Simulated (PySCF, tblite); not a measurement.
# C₆H₇BCl₂: geometry, infrared bands and NMR shifts

Wanted: the infrared bands and NMR shifts of C₆H₇BCl₂ (`C#CB/C=C/CC(Cl)Cl`), by calculation.

Programs: tblite 0.8.0 and PySCF 2.14.0, with density-fitted response routines of our own. Each step states its level of theory. These are calculated values for one molecule in the gas phase, unless marked as measured. Atoms are numbered from 0 throughout.

### Step 1. The molecule as given

16 atoms, charge 0, multiplicity 1; geometry from: force field or distance geometry start.

Bonds of the start (Å): C0–C1 1.22, C1–B2 1.52, B2–C3 1.57, C3–C4 1.34, C4–C5 1.49, C5–C6 1.48, C6–Cl7 1.79, C6–Cl8 1.79, C0–H9 1.05, B2–H10 1.18, C3–H11 1.10, C4–H12 1.09, C5–H13 1.10, C5–H14 1.14, C6–H15 1.12.

### Step 2. Relaxing the molecule with GFN2-xTB

What the job is given:

```
{"job": {"kind": "relax", "xc": "GFN2-xTB", "basis": "xTB"}, "charge": 0, "multiplicity": 1}
C      4.451700    -0.123700     0.261300
C      3.300300    -0.500000     0.126500
B      1.876900    -1.019600    -0.013000
C      0.715200    -0.031100     0.338900
C     -0.478700    -0.138800    -0.256900
C     -1.587500     0.794600     0.077400
C     -2.807200     0.133100     0.601600
Cl    -3.978800     1.440300     0.950000
Cl    -2.542400    -0.776100     2.120400
H      5.438900     0.207700     0.376100
H      1.617900    -2.170400    -0.091700
H      0.863300     0.738600     1.109900
H     -0.621900    -0.918000    -1.011400
H     -1.811200     1.435300    -0.788200
H     -1.168900     1.469600     0.888300
H     -3.275100    -0.532700    -0.165700
```

Run with:

```console
$ OMP_NUM_THREADS=1 python probes_run.py task.json out
```

This one command runs all jobs of the session in turn.

Output:

```text
step      E/eV     max force
  0    -724.64226    1.957
  1    -724.71169    2.726
  2    -724.73895    1.836
  3    -724.79042    0.525
  4    -724.81257    0.315
  5    -724.82854    0.431
  6    -724.83760    0.317
  7    -724.84793    0.283
  8    -724.85952    0.326
  9    -724.86756    0.261
 10    -724.87341    0.205
 11    -724.87855    0.178
 12    -724.88355    0.219
 13    -724.88756    0.166
 14    -724.89026    0.136
 15    -724.89227    0.126
 16    -724.89403    0.094
 17    -724.89524    0.083
 18    -724.89601    0.075
 19    -724.89670    0.073
 20    -724.89760    0.081
 21    -724.89884    0.131
 22    -724.90036    0.163
 23    -724.90183    0.128
 24    -724.90299    0.084
 25    -724.90393    0.075
 26    -724.90484    0.100
 27    -724.90567    0.111
 28    -724.90628    0.074
 29    -724.90671    0.058
 30    -724.90708    0.053
 31    -724.90753    0.076
 32    -724.90809    0.073
 33    -724.90867    0.051
 34    -724.90916    0.051
 35    -724.90959    0.056
 36    -724.91006    0.066
 37    -724.91057    0.055
 38    -724.91105    0.046
 39    -724.91150    0.062
 40    -724.91199    0.088
 41    -724.91263    0.092
 42    -724.91341    0.071
 43    -724.91421    0.068
 44    -724.91494    0.074
 45    -724.91572    0.090
 46    -724.91658    0.082
 47    -724.91749    0.068
 48    -724.91831    0.073
 49    -724.91898    0.061
 50    -724.91961    0.066
 51    -724.92028    0.071
 52    -724.92093    0.069
 53    -724.92150    0.065
 54    -724.92195    0.045
 55    -724.92224    0.046
 56    -724.92248    0.055
 57    -724.92267    0.036
 58    -724.92287    0.030
 59    -724.92299    0.041
 60    -724.92314    0.023
 61    -724.92324    0.019
 62    -724.92331    0.017
 63    -724.92336    0.019
 64    -724.92340    0.014
 65    -724.92343    0.014
 66    -724.92346    0.017
 67    -724.92351    0.021
 68    -724.92356    0.020
 69    -724.92363    0.023
 70    -724.92371    0.024
 71    -724.92379    0.021
 72    -724.92388    0.024
 73    -724.92399    0.022
 74    -724.92410    0.024
 75    -724.92422    0.035
 76    -724.92437    0.040
 77    -724.92455    0.036
 78    -724.92471    0.031
 79    -724.92482    0.027
 80    -724.92490    0.028
 81    -724.92497    0.030
 82    -724.92509    0.029
 83    -724.92526    0.028
 84    -724.92545    0.028
 85    -724.92558    0.022
 86    -724.92566    0.026
 87    -724.92574    0.031
 88    -724.92584    0.030
 89    -724.92594    0.022
 90    -724.92601    0.016
 91    -724.92606    0.024
 92    -724.92610    0.025
 93    -724.92615    0.021
 94    -724.92622    0.017
 95    -724.92626    0.015
 96    -724.92630    0.018
 97    -724.92636    0.020
 98    -724.92649    0.028
 99    -724.92671    0.037
100    -724.92701    0.041
101    -724.92728    0.037
102    -724.92747    0.031
103    -724.92762    0.044
104    -724.92776    0.034
105    -724.92788    0.030
106    -724.92797    0.021
107    -724.92803    0.038
108    -724.92808    0.018
109    -724.92812    0.022
110    -724.92816    0.016
111    -724.92818    0.010
112    -724.92821    0.017
113    -724.92825    0.026
114    -724.92832    0.036
115    -724.92842    0.030
116    -724.92853    0.035
117    -724.92865    0.037
118    -724.92880    0.047
119    -724.92902    0.071
120    -724.92934    0.076
121    -724.92972    0.048
122    -724.93004    0.038
123    -724.93029    0.064
124    -724.93050    0.040
125    -724.93069    0.038
126    -724.93082    0.018
127    -724.93086    0.013
128    -724.93089    0.011
129    -724.93092    0.011
130    -724.93093    0.008
```

Relaxation path: (not every step is listed)

| step | energy from step 0 (eV) | largest force (eV/Å) |
| --- | --- | --- |
| 0 | 0.0000 | 1.9568 |
| 1 | -0.0694 | 2.7263 |
| 2 | -0.0967 | 1.8359 |
| 3 | -0.1482 | 0.5254 |
| 4 | -0.1703 | 0.3148 |
| 5 | -0.1863 | 0.4311 |
| 6 | -0.1953 | 0.3173 |
| 7 | -0.2057 | 0.2834 |
| 8 | -0.2173 | 0.3263 |
| 19 | -0.2544 | 0.0732 |
| 30 | -0.2648 | 0.0534 |
| 41 | -0.2704 | 0.0924 |
| 52 | -0.2787 | 0.0695 |
| 63 | -0.2811 | 0.0190 |
| 74 | -0.2818 | 0.0243 |
| 85 | -0.2833 | 0.0223 |
| 96 | -0.2840 | 0.0181 |
| 107 | -0.2858 | 0.0380 |
| 118 | -0.2865 | 0.0474 |
| 125 | -0.2884 | 0.0382 |
| 126 | -0.2886 | 0.0175 |
| 127 | -0.2886 | 0.0132 |
| 128 | -0.2886 | 0.0114 |
| 129 | -0.2887 | 0.0114 |
| 130 | -0.2887 | 0.0085 |

Close pairs (by a distance rule), those that changed most:

```csv
bond,before (Å),after (Å),change (Å)
C5–H14,1.135,1.092,-0.044
C5–C6,1.483,1.520,+0.037
C6–H15,1.118,1.092,-0.026
C1–B2,1.522,1.503,-0.019
B2–C3,1.565,1.548,-0.018
C3–H11,1.099,1.085,-0.014
C0–C1,1.219,1.206,-0.012
C4–H12,1.094,1.083,-0.011
```

The next job starts from the end point, and lists it.

### Step 3. Harmonic vibrations with GFN2-xTB

What the job is given:

```
{"job": {"kind": "ir", "xc": "GFN2-xTB", "basis": "xTB"}, "charge": 0, "multiplicity": 1}
C      4.415612    -0.345768     0.626888
C      3.301736    -0.594336     0.235679
B      1.909214    -0.892739    -0.243632
C      0.768032     0.096527     0.095474
C     -0.504783    -0.092071    -0.259754
C     -1.629107     0.845953     0.057119
C     -2.766088     0.110841     0.748531
Cl    -4.133595     1.211376     1.047907
Cl    -2.210249    -0.569697     2.299105
H      5.388397    -0.133356     0.967283
H      1.697534    -1.862043    -0.866407
H      0.994764     0.995155     0.660105
H     -0.789283    -0.974225    -0.819470
H     -2.022312     1.272999    -0.871350
H     -1.280470     1.662544     0.691988
H     -3.147001    -0.722217     0.154092
```

Output:

```text
mode    cm-1     km/mol
  1      19.9      0.17
  2      42.1      0.82
  3      71.3      0.46
  4      93.9      0.33
  5     133.3      1.55
  6     201.3      0.73
  7     216.2      2.03
  8     256.5      0.77
  9     271.2      0.92
 10     320.8      0.99
 11     376.0      3.05
 12     441.1      2.01
 13     468.9      0.74
 14     630.1      6.91
 15     649.5     21.95
 16     658.6     20.21
 17     692.7      7.25
 18     725.9     53.37
 19     774.1     31.23
 20     913.9     11.28
 21     930.9     17.97
 22     989.7      7.37
 23    1027.4     12.38
 24    1049.8     37.23
 25    1067.0     20.75
 26    1117.7     36.55
 27    1156.2    101.12
 28    1167.6     36.23
 29    1212.5     11.89
 30    1253.2     59.25
 31    1303.4      7.83
 32    1315.7      6.07
 33    1444.8      8.92
 34    1651.5    192.31
 35    2191.8     77.90
 36    2630.0    114.84
 37    2936.8      1.36
 38    2941.5     10.75
 39    2994.3      8.73
 40    3028.9     25.34
 41    3053.4     44.54
 42    3358.5      1.64
```

Which atoms move in the most intense modes:

```csv
cm⁻¹,km/mol,atoms
726,53.4,"C6 27 %, H9 27 %, H10 14 %, B2 12 %"
1050,37.2,"C5 30 %, C6 20 %, H13 15 %"
1156,101.1,H15 73 %
1253,59.2,"H12 25 %, H15 16 %, H11 13 %"
1652,192.3,"C4 50 %, C3 45 %"
2192,77.9,"C1 57 %, C0 33 %"
2630,114.8,H10 92 %
3053,44.5,H12 87 %
```

### Step 4. Nuclear shieldings: PBE0/pcSseg-1

The job, as its differences from that of step 3:

```diff
@@ -1,2 +1,2 @@
-{"job": {"kind": "ir", "xc": "GFN2-xTB", "basis": "xTB"}, "charge": 0, "multiplicity": 1}
+{"job": {"kind": "nmr", "xc": "PBE0", "basis": "pcSseg-1"}, "charge": 0, "multiplicity": 1}
 C      4.415612    -0.345768     0.626888
```

Level: GIAO PBE0/pcSseg-1 NMR shielding, non-relativistic, gas phase.

Output:

```text
coarse grid: 15192 points
cycle   1  E = -1177.1852890263  dE =  1.076e+00  |g| = 5.426e-01  |ddm| = 3.713e+00
cycle   2  E = -1177.0918918780  dE =  9.340e-02  |g| = 8.306e-01  |ddm| = 1.352e+00
cycle   3  E = -1177.2600052476  dE = -1.681e-01  |g| = 1.628e-01  |ddm| = 8.345e-01
cycle   4  E = -1177.2657913528  dE = -5.786e-03  |g| = 6.591e-02  |ddm| = 1.577e-01
cycle   5  E = -1177.2667296117  dE = -9.383e-04  |g| = 2.862e-02  |ddm| = 6.355e-02
cycle   6  E = -1177.2669345954  dE = -2.050e-04  |g| = 5.817e-03  |ddm| = 2.537e-02
cycle   7  E = -1177.2669426755  dE = -8.080e-06  |g| = 2.044e-03  |ddm| = 6.470e-03
final grid: 139552 points
cycle   8  E = -1177.3199843540  dE = -4.786e-05  |g| = 8.340e-03  |ddm| = 3.411e-02
cycle   9  E = -1177.3199711765  dE =  1.318e-05  |g| = 1.058e-02  |ddm| = 1.621e-02
cycle  10  E = -1177.3199997657  dE = -2.859e-05  |g| = 2.455e-03  |ddm| = 1.061e-02
cycle  11  E = -1177.3200012323  dE = -1.467e-06  |g| = 4.516e-04  |ddm| = 2.431e-03
cycle  12  E = -1177.3200012767  dE = -4.446e-08  |g| = 1.580e-04  |ddm| = 4.322e-04
cycle  13  E = -1177.3200012817  dE = -4.966e-09  |g| = 8.406e-05  |ddm| = 1.668e-04
cycle  14  E = -1177.3200012835  dE = -1.798e-09  |g| = 1.127e-05  |ddm| = 6.632e-05
cycle  15  E = -1177.3200012835  dE = -3.365e-11  |g| = 3.426e-06  |ddm| = 1.325e-05
converged SCF energy = -1177.3200012835

GIAO shielding tensors (ppm)
atom      isotropic    diamagn.    paramagn.     s11        s22        s33       span
  0 C       54.786     260.645    -205.859      2.417     24.215    137.727    135.310
  1 C       85.058     253.914    -168.856    -20.195    -15.461    290.831    311.026
  2 B       45.372     193.000    -147.627     -6.512     17.760    124.869    131.381
  3 C       35.127     255.491    -220.365    -81.388     27.989    158.779    240.167
  4 C       17.287     255.615    -238.328    -99.155      7.722    143.294    242.449
  5 C      129.877     247.320    -117.443    108.341    128.709    152.581     44.240
  6 C      101.172     243.557    -142.385     62.196    116.250    125.071     62.875
  7 Cl     661.745    1143.111    -481.366    368.888    597.314   1019.032    650.145
  8 Cl     665.873    1145.581    -479.708    421.886    596.260    979.472    557.586
  9 H       27.216      32.618      -5.402     24.771     25.393     31.482      6.712
 10 H       25.636      28.399      -2.763     22.398     25.956     28.553      6.154
 11 H       24.674      32.823      -8.150     18.832     24.262     30.928     12.096
 12 H       25.026      32.972      -7.946     21.308     24.600     29.169      7.861
 13 H       28.426      28.940      -0.514     24.231     28.191     32.855      8.624
 14 H       28.736      29.636      -0.899     25.679     28.804     31.727      6.048
 15 H       25.774      27.228      -1.454     21.440     25.728     30.152      8.712
```

It took 63 s on 1 thread of Arm Neoverse N1, shared host; peak memory 0.9 GiB.

Shifts follow as δ = σ(reference) − σ, with reference shieldings (ppm) from runs at the same level and on the same kind of geometry: ¹H TMS 31.72, ¹³C TMS 186.9, ¹¹B BF3·OEt2 100.1, ³⁵Cl HCl 950. The references are single molecules in the gas phase. Atoms listed in one row are averaged.

```csv
atoms,environment,σ (ppm),δ (ppm),δ scaled to CDCl3
C4,alkene CH,17.3,169.6,163.7
C3,alkene CH,35.1,151.8,146.2
C0,terminal alkyne carbon,54.8,132.1,127.1
C1,alkyne carbon,85.1,101.9,97.5
C6,sp3 CH bonded to 2 Cl,101.2,85.8,81.8
C5,allylic sp3 CH2,129.9,57.0,53.8
H11,hydrogen on an alkene CH,24.67,7.04,6.75
H12,hydrogen on an alkene CH,25.03,6.69,6.41
H10,hydrogen on a boron bonded to 2 C,25.64,6.08,–
H15,hydrogen on an sp3 CH bonded to 2 Cl,25.77,5.94,5.71
H9,hydrogen on a terminal alkyne carbon,27.22,4.50,4.35
"H13, H14",hydrogen on an allylic sp3 CH2,28.58,3.14,3.06
B2,"boron bonded to 2 C, H",45.4,54.7,–
"Cl7, Cl8",chlorine bonded to C,664,286,–
```

The scaled column applies a straight-line fit of computed shieldings to shifts measured in CDCl3, with any fitted terms for Cl, Br or S neighbours (root-mean-square error 0.16 ppm for H, 1.9 ppm for C).

The run also stored atomic charges by several schemes (e):

```csv
atoms,Mulliken,IAO,Hirshfeld,ESP fit
C0,-0.23,-0.18,-0.07,-0.29
C1,-0.05,-0.12,-0.11,-0.23
B2,0.39,0.10,0.14,0.49
C3,-0.27,-0.26,-0.11,-0.38
C4,-0.16,-0.06,0.00,-0.16
C5,-0.10,-0.27,-0.08,0.07
C6,-0.25,-0.09,0.04,-0.40
"Cl7, Cl8",-0.06,-0.07,-0.05,-0.03
```

Mayer bond orders: C0–C1 2.47, C1–B2 1.07, B2–C3 1.01, C3–C4 1.80, C4–C5 1.02, C5–C6 0.95, C6–Cl7 1.02, C6–Cl8 1.02.

### Step 5. What came out

| quantity | value |
| --- | --- |
| strongest single infrared mode (GFN2-xTB) | 1652 cm⁻¹, 192 km/mol |
| zero-point energy (GFN2-xTB) | 68.3 kcal/mol |
| ¹³C shifts against TMS (PBE0/pcSseg-1) | 169.6, 151.8, 132.1, 101.9, 85.8, 57.0 ppm |
| ¹H shifts against TMS (PBE0/pcSseg-1, means over atoms taken as alike) | 7.04, 6.69, 6.08, 5.94, 4.50, 3.14 ppm |
| ¹¹B shifts against BF3·OEt2 (PBE0/pcSseg-1) | 54.7 ppm |
| ³⁵Cl shifts against HCl (PBE0/pcSseg-1, means over atoms taken as alike) | 286 ppm |

Relaxing lowered the energy by 0.289 eV in 130 steps; the close pair that moved most is C5–H14, from 1.135 to 1.092 Å. No mode is imaginary among the 42: a minimum at this level. The strongest single mode, at 1652 cm⁻¹, moves mainly C4 and C3. GFN2-xTB is a fitted tight-binding method: band positions and strengths are rough. Its intensities can rank the bands wrongly. C6 stands next to heavy halogen, whose spin-orbit shielding this run leaves out, so the computed shift lies too far downfield, most of all for carbon beside Br or I. At PBE0/pcSseg-1: Shielding is most anisotropic at Cl7, Cl8 (span 604 ppm, paramagnetic term -481 ppm).
